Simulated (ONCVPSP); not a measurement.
# An ONCV potential for nitrogen, from input to tests

Do these settings give a usable potential? It is generated, then checked for transferability, scattering, ghosts and hardness.

Method: ONCVPSP 4.0.1, LDA (Perdew-Zunger), scalar-relativistic.

## Step 1: Starting point

Typed settings, in words:

| Quantity | Value |
| --- | --- |
| element | nitrogen (N, Z = 7) |
| type | optimised norm-conserving Vanderbilt (ONCV) |
| frozen core | [He] |
| valence charge | 5 |
| reference configuration | 2s2 2p3 |
| partial waves | 2s: rc 0.70 bohr, ncon 5, nbas 9, qcut 11 1/bohr, 2 projectors, debl 0.4 Ha; 2p: rc 1.30 bohr, ncon 4, nbas 7, qcut 8.4 1/bohr, 2 projectors, debl 1.3 Ha; d scattering state at 0.44 Ha: rc 1.35 bohr, ncon 4, nbas 8, qcut 6 1/bohr, 2 projectors, debl 3.3 Ha |
| local potential | polynomial inside 0.50 bohr (lpopt 5, dvloc0 0 Ha) |
| core correction | Teter function, fcfact 3.75, rcfact 1.65 |

An earlier all-electron run gives the scale for the radii.

All-electron outer shells of the reference configuration (LDA (Perdew-Zunger), scalar-relativistic, ld1.x):

| shell | level (eV) | outermost node (bohr) | outermost maximum (bohr) |
| --- | --- | --- | --- |
| 1s | -381.53 | – | 0.15 |
| 2s | -18.42 | 0.32 | 1.02 |
| 2p | -7.24 | – | 0.97 |

## Step 2: The generation run

File N.dat:

```
# ATOM AND REFERENCE CONFIGURATION
# atsym  z   nc   nv     iexc    psfile
  N 7.00    1    2        3      upf
#
#   n    l    f
    1    0    2.00
    2    0    2.00
    2    1    3.00
#
# PSEUDOPOTENTIAL AND OPTIMIZATION
# lmax
    2
#
#   l,   rc,      ep,       ncon, nbas, qcut
    0    0.70    0.00    5    9   11.00
    1    1.30    0.00    4    7    8.40
    2    1.35    0.44    4    8    6.00
#
# LOCAL POTENTIAL
# lloc, lpopt,  rc(5),   dvloc0
    4    5    0.50    0.00
#
# VANDERBILT-KLEINMAN-BYLANDER PROJECTORs
# l, nproj, debl
    0    2    0.40
    1    2    1.30
    2    2    3.30
#
# MODEL CORE CHARGE
# icmod, fcfact, rcfact
    3    3.75    1.65
#
# LOG DERIVATIVE ANALYSIS
# epsh1, epsh2, depsh
   -2.00    5.00    0.02
#
# OUTPUT GRID
# rlmax, drl
    6.00    0.01
#
# TEST CONFIGURATIONS
# ncnf
    4
# nvcnf
#   n    l    f
    2
    2    0    2.00
    2    1    2.00
#
    2
    2    0    2.00
    2    1    1.00
#
    2
    2    0    2.00
    2    1    0.00
#
    2
    2    0    0.00
    2    1    5.00
#
```

Run with:

```bash
$ oncvpsp.x < N.dat > N.out
```

What the program wrote to N.out (without the consistency checks and plot data):

```text
ONCVPSP  (Optimized Norm-Conservinng Vanderbilt PSeudopotential)
scalar-relativistic version 4.0.1

#   n    l    f        energy (Ha)
    1    0    2.00    -1.4020860E+01
    2    0    2.00    -6.7703363E-01
    2    1    3.00    -2.6613515E-01

Reference configufation results
  iterations    22
  all-electron total energy (Ha)   -5.40539021D+01

Begin loop to  construct optimized pseudo wave functions
and semi-local pseudopoentials for all angular momenta

WARNING wellstate: negative energy specified for n= 3 l=  0
WARNING scattering state with energy  0.25000000
WARNING will be used for the first projector

   Wellstate for l =  0  n =  3
     eigenvalue =   0.2500
     asymptotic potential =   0.7500
     half-point radius =  5.2393

Calculating optimized projector #   1

 for l=   0

    Fraction of norm inside rc  0.112692
    Optimizing pswf for qcut=  11.00 a_B^-1,  ecut=  60.55 Ha
    Residual kinetic energy error=  4.98D-03 Ha

    Energy error per electron        Cutoff
         Ha          eV             Ha
         0.01000     0.27211       44.09
         0.00100     0.02721      346.79
         0.00010     0.00272      455.59
         0.00001     0.00027      508.23

Calculating optimized projector #   2

 for l=   0

    Fraction of norm inside rc  0.022914
    Optimizing pswf for qcut=  11.00 a_B^-1,  ecut=  60.55 Ha
    Residual kinetic energy error=  4.55D-04 Ha

    Energy error per electron        Cutoff
         Ha          eV             Ha
         0.01000     0.27211       11.61
         0.00100     0.02721       27.30
         0.00010     0.00272      370.14
         0.00001     0.00027      600.51

   Wellstate for l =  1  n =  3
     eigenvalue =   1.0339
     asymptotic potential =   1.5339
     half-point radius =  2.8167

Calculating optimized projector #   1

 for l=   1

    Fraction of norm inside rc  0.501620
    Optimizing pswf for qcut=   8.41 a_B^-1,  ecut=  35.37 Ha
    Residual kinetic energy error=  9.64D-05 Ha

    Energy error per electron        Cutoff
         Ha          eV             Ha
         0.01000     0.27211       21.83
         0.00100     0.02721       28.83
         0.00010     0.00272       35.50
         0.00001     0.00027       81.83

Calculating optimized projector #   2

 for l=   1

    Fraction of norm inside rc  0.187484
    Optimizing pswf for qcut=   8.41 a_B^-1,  ecut=  35.37 Ha
    Residual kinetic energy error=  1.99D-04 Ha

    Energy error per electron        Cutoff
         Ha          eV             Ha
         0.01000     0.27211       22.99
         0.00100     0.02721       30.71
         0.00010     0.00272       38.06
         0.00001     0.00027       81.22

   Wellstate for l =  2  n =  3
     eigenvalue =   0.4400
     asymptotic potential =   0.9400
     half-point radius =  5.2039

   Wellstate for l =  2  n =  5
     eigenvalue =   3.7400
     asymptotic potential =   4.2400
     half-point radius =  3.3098

Calculating optimized projector #   1

 for l=   2

    Fraction of norm inside rc  0.014078
    Optimizing pswf for qcut=   6.01 a_B^-1,  ecut=  18.05 Ha
    Residual kinetic energy error=  2.83D-05 Ha

    Energy error per electron        Cutoff
         Ha          eV             Ha
         0.01000     0.27211        2.56
         0.00100     0.02721        7.51
         0.00010     0.00272       14.27
         0.00001     0.00027       24.33

Calculating optimized projector #   2

 for l=   2

    Fraction of norm inside rc  0.131381
    Optimizing pswf for qcut=   6.01 a_B^-1,  ecut=  18.05 Ha
    Residual kinetic energy error=  3.51D-03 Ha

    Energy error per electron        Cutoff
         Ha          eV             Ha
         0.01000     0.27211       14.57
         0.00100     0.02721       21.73
         0.00010     0.00272       43.78
         0.00001     0.00027       87.19

Construct Vanderbilt / Kleinmman-Bylander projectors

B matrix Hermiticity error, ll=   0
   1   2    2.4175E-05

  Orthonormal projector coefficients -1.7042E+02  1.0517E+01

B matrix Hermiticity error, ll=   1
   1   2    6.4416E-05

  Orthonormal projector coefficients -5.3088E+00 -2.7776E+00

B matrix Hermiticity error, ll=   2
   1   2   -2.4179E-05

  Orthonormal projector coefficients -2.4874E+01 -3.9539E+00

Model core correction analysis
  based on d2Exc/dn_idn_j

d2excae - all-electron derivatives

   -4.977538D-02   -4.351652D-02
   -4.351847D-02   -4.170059D-02

d2excps - pseudofunction derivatives with no core correction

   -5.113029D-02   -4.669520D-02
   -4.669651D-02   -4.496475D-02

rms 2nd derivative error    2.858955E-03

rmatch, rhocmatch    0.4580    5.7606

Teter function model core charge with specified parameters

d2excps - pseudofunction derivatives with core correction

   -4.859235D-02   -4.384662D-02
   -4.384827D-02   -4.152442D-02

rms 2nd derivative error    6.419349E-04

Pseudoatom total energy   -9.677791

Diagnostic tests using Vanderbilt-Kleinman-Bylander pseudopotentials
  1 or more projectors used as specified by nproj input data

   l    rcore       rmatch      e in        delta e   norm test  slope test

   0   0.7004018   0.7216675  -0.6770336   0.0000067   1.0000465   1.0000331
   0   0.7004018   0.7216675   0.2500000   0.0000643   1.0002251   1.0002251

   1   1.3047798   1.3443958  -0.2661351  -0.0000033   1.0000286   1.0000412
   1   1.3047798   1.3443958   1.0338648  -0.0000017   1.0001143   1.0001143

   2   1.3524621   1.3935258   0.4400000   0.0000030   1.0002517   1.0002517
   2   1.3524621   1.3935258   3.7400000   0.0000764   0.9995648   0.9995648

 Testing for bound ghosts
   n   l    E NL Schr. Eq   E Basis Diag.   E Cutoff

       0                      -11.780861    704.81  WARNING - GHOST(-)
   1   0       -0.677027       -0.380847    704.81

   2   1       -0.266138       -0.248465    130.02

 Testing for highly-localized positive-energy ghosts
       l    <radius>/rc     E Basis Diag.   E Cutoff

       0        0.481476      314.441714    704.81  WARNING - GHOST(+)

       2        0.439307        1.716687    186.42  WARNING - GHOST(+)

Test configuration 0

   n   l     f        eae           eps        diff
   1   0  2.0000  -14.02086029
   2   0  2.0000   -0.67703363   -0.67702690    6.73D-06
   2   1  3.0000   -0.26613515   -0.26613845   -3.30D-06

    Total energies and differences
      AE_ref= -5.40539021D+01  AE_tst= -5.40539021D+01  dif=  0.00D+00
      PS_ref= -9.67779082D+00  PS_tst= -9.67779082D+00  dif=  0.00D+00
      PSP excitation error=  0.00D+00

Test configuration 1

   n   l     f        eae           eps        diff
   1   0  2.0000  -14.64365625
   2   0  2.0000   -1.18517356   -1.18521418   -4.06D-05
   2   1  2.0000   -0.76499715   -0.76424068    7.56D-04

    Total energies and differences
      AE_ref= -5.40539021D+01  AE_tst= -5.35492729D+01  dif=  5.05D-01
      PS_ref= -9.67779082D+00  PS_tst= -9.17340215D+00  dif=  5.04D-01
      PSP excitation error=  2.41D-04

Test configuration 2

   n   l     f        eae           eps        diff
   1   0  2.0000  -15.45808318
   2   0  2.0000   -1.79679402   -1.79580605    9.88D-04
   2   1  1.0000   -1.38235134   -1.37852203    3.83D-03

    Total energies and differences
      AE_ref= -5.40539021D+01  AE_tst= -5.24846513D+01  dif=  1.57D+00
      PS_ref= -9.67779082D+00  PS_tst= -8.11077120D+00  dif=  1.57D+00
      PSP excitation error=  2.23D-03

Test configuration 3

   n   l     f        eae           eps        diff
   1   0  2.0000  -16.44737199
   2   0  2.0000   -2.49127182   -2.48688608    4.39D-03

    Total energies and differences
      AE_ref= -5.40539021D+01  AE_tst= -5.07513812D+01  dif=  3.30D+00
      PS_ref= -9.67779082D+00  PS_tst= -6.38451396D+00  dif=  3.29D+00
      PSP excitation error=  9.24D-03

Test configuration 4

   n   l     f        eae           eps        diff
   1   0  2.0000  -14.07123176
   2   1  5.0000   -0.29419688   -0.29460322   -4.06D-04

    Total energies and differences
      AE_ref= -5.40539021D+01  AE_tst= -5.32287922D+01  dif=  8.25D-01
      PS_ref= -9.67779082D+00  PS_tst= -8.85435607D+00  dif=  8.23D-01
      PSP excitation error=  1.68D-03
```

It took 3.4 s on 1 thread, shared host.

The projector energies used in the s channel were -0.677, 0.250 Ha; the program set a typed value aside.

All-electron and pseudo partial waves u(r) = r·R(r), from the program's wave files:

| r (bohr) | 2s AE | 2s PS |
| --- | --- | --- |
| 0.068 | -0.3350 | 0.0630 |
| 0.135 | -0.3839 | 0.1288 |
| 0.202 | -0.2912 | 0.1868 |
| 0.270 | -0.1322 | 0.2430 |
| 0.338 | 0.0475 | 0.3093 |
| 0.405 | 0.2209 | 0.3746 |
| 0.473 | 0.3804 | 0.4419 |
| 0.540 | 0.5157 | 0.5285 |
| 0.608 | 0.6292 | 0.6299 |
| 0.675 | 0.7179 | 0.7179 |
| 0.742 | 0.7855 | 0.7854 |
| 0.810 | 0.8345 | 0.8345 |
| 0.878 | 0.8666 | 0.8666 |
| 0.945 | 0.8841 | 0.8840 |
| 1.013 | 0.8898 | 0.8898 |
| 1.080 | 0.8858 | 0.8858 |
| 1.148 | 0.8738 | 0.8737 |
| 1.215 | 0.8557 | 0.8557 |
| 1.283 | 0.8326 | 0.8326 |
| 1.350 | 0.8062 | 0.8061 |
| 1.418 | 0.7767 | 0.7767 |
| 1.485 | 0.7458 | 0.7458 |
| 1.553 | 0.7134 | 0.7133 |
| 1.620 | 0.6808 | 0.6808 |
| 1.688 | 0.6476 | 0.6476 |
| 1.755 | 0.6151 | 0.6150 |

Densities times 4π (e/bohr³); a dash where the program caps the true core:

| r (bohr) | pseudo valence | true core | model core |
| --- | --- | --- | --- |
| 0.068 | 1.902 | – | 21.05 |
| 0.202 | 3.139 | – | 17.21 |
| 0.338 | 4.684 | 26.55 | 11.33 |
| 0.473 | 5.683 | 4.775 | 5.939 |
| 0.608 | 6.073 | 0.8887 | 2.388 |
| 0.742 | 5.53 | 0.1716 | 0.6971 |
| 0.878 | 4.426 | 0.03299 | 0.1241 |
| 1.013 | 3.35 | 0.00653 | 0.008985 |
| 1.148 | 2.487 | 0.00131 | 3.235e-05 |
| 1.283 | 1.83 | 0.000266 | 0.0004326 |
| 1.418 | 1.335 | 5.485e-05 | 7.123e-05 |
| 1.553 | 0.9682 | 1.137e-05 | 5.641e-06 |
| 1.688 | 0.7012 | 2.386e-06 | 1.895e-05 |

## Step 3: Transferability, from the output's test configurations

Excitation and ionisation energies from 2s2 2p3, with the error of the potential.

```csv
valence configuration,charge,ΔE all-electron (eV),error AE − PS (meV)
2s2 2p2,+1,13.732,+6.6
2s2 2p1,+2,42.701,+61
2s2 2p0,+3,89.866,+251
2s0 2p5,0,22.453,+46
```

## Step 4: Does it scatter like the atom?

Taken from the files of the generation run. The phase is arctan(r·R′/R) of the radial function R, unwrapped, with energies in Ha. A pole is an energy at which the radial function vanishes at the test radius. The pseudo phase is shifted by a multiple of π to meet the all-electron one at the reference energy. Levels narrower than the energy grid can be missing from the poles. The last column is the largest difference on the grid between −0.5 and +0.5 Ha.

| channel | radius (bohr) | reference (Ha) | poles AE | poles PS | window around the reference with phases within 0.05 rad (Ha) | largest difference near zero (rad) |
| --- | --- | --- | --- | --- | --- | --- |
| s | 0.71 | -0.68 | none | none | the whole range | 0.000 |
| p | 1.32 | -0.27 | 1.28 | 1.28 | below 4.6 | 0.000 |
| d | 1.37 | 0.44 | none | none | below 1.6 | 0.000 |

Phases (rad) along the scan:

| E (Ha) | d AE | d PS | p AE | p PS |
| --- | --- | --- | --- | --- |
| -1.98 | 1.159 | 1.158 | 0.784 | 0.784 |
| -1.62 | 1.126 | 1.125 | 0.582 | 0.581 |
| -1.26 | 1.085 | 1.084 | 0.254 | 0.254 |
| -0.90 | 1.033 | 1.032 | -0.219 | -0.219 |
| -0.54 | 0.967 | 0.966 | -0.697 | -0.697 |
| -0.18 | 0.879 | 0.878 | -1.033 | -1.033 |
| 0.18 | 0.758 | 0.758 | -1.245 | -1.245 |
| 0.54 | 0.588 | 0.588 | -1.385 | -1.385 |
| 0.90 | 0.349 | 0.347 | -1.487 | -1.487 |
| 1.26 | 0.031 | 0.025 | -1.567 | -1.567 |
| 1.62 | -0.326 | -0.369 | -1.637 | -1.637 |
| 1.98 | -0.644 | -0.626 | -1.703 | -1.703 |
| 2.34 | -0.885 | -0.880 | -1.772 | -1.772 |
| 2.70 | -1.057 | -1.055 | -1.850 | -1.851 |
| 3.06 | -1.180 | -1.179 | -1.948 | -1.950 |
| 3.42 | -1.270 | -1.270 | -2.081 | -2.085 |
| 3.78 | -1.340 | -1.340 | -2.281 | -2.292 |
| 4.14 | -1.395 | -1.395 | -2.601 | -2.627 |
| 4.50 | -1.441 | -1.440 | -3.075 | -3.121 |
| 4.86 | -1.480 | -1.478 | -3.570 | -3.620 |

## Step 5: Convergence and ghost test

From the same output: the cutoffs (Ha) at which the residual kinetic energy of the hardest occupied pseudo-wave falls to 1 and 0.1 mHa per electron are 347 Ha and 456 Ha.

The program's own ghost test: GHOST(-) flagged for s at -320.6 eV; GHOST(+) flagged for s at 8556.4 eV, d at 46.7 eV.

Cutoff (Ha) at which the first wave of each channel reaches a given error (Ha per electron):

| error | s | p | d |
| --- | --- | --- | --- |
| 1.0e-02 | 44.1 | 21.8 | 2.6 |
| 3.2e-03 | 105.4 | 25.6 | 4.6 |
| 1.0e-03 | 346.8 | 28.8 | 7.5 |
| 3.2e-04 | 417.5 | 32.1 | 10.8 |
| 1.0e-04 | 455.6 | 35.5 | 14.3 |
| 3.2e-05 | 485.3 | 58.9 | 17.7 |
| 1.0e-05 | 508.2 | 81.8 | 24.3 |

## Step 6: Outcome

```
                                                quantity                     value
  cutoffs for 1 and 0.1 mHa per electron, occupied waves         347 Ha and 456 Ha
                                            bound ghosts           s at -320.57 eV
                                          GHOST(+) flags  s at 8556 eV, d at 47 eV
                            largest test error (AE − PS)     +251 meV, for 2s2 2p0
largest phase difference near zero energy, channels read                 0.000 rad
 rms error of d²Exc/dn², without and with the model core         2.86 and 0.64 mHa
                 projector energies reset by the program       s: -0.677, 0.250 Ha
```

A bound ghost (s) makes it unfit for use: electrons can fall into a state that the atom doesn't have. By total energies transferability is fair for so large an energy: the largest error is 251 meV on 89.9 eV, for 2s2 2p0. That test lies far up in energy; among those under 40 eV, nearer to bonding, the largest error is 46 meV. It counts as very hard, with 347 Ha needed at the looser tolerance. At the looser tolerance the 2s wave is the slowest; 2p needs 29 Ha. Near zero energy the phases of the channels with partial waves agree within 0.001 rad. The program also flags highly localised states, GHOST(+) (s, d). These are tests on the free atom; a crystal test is still owed.
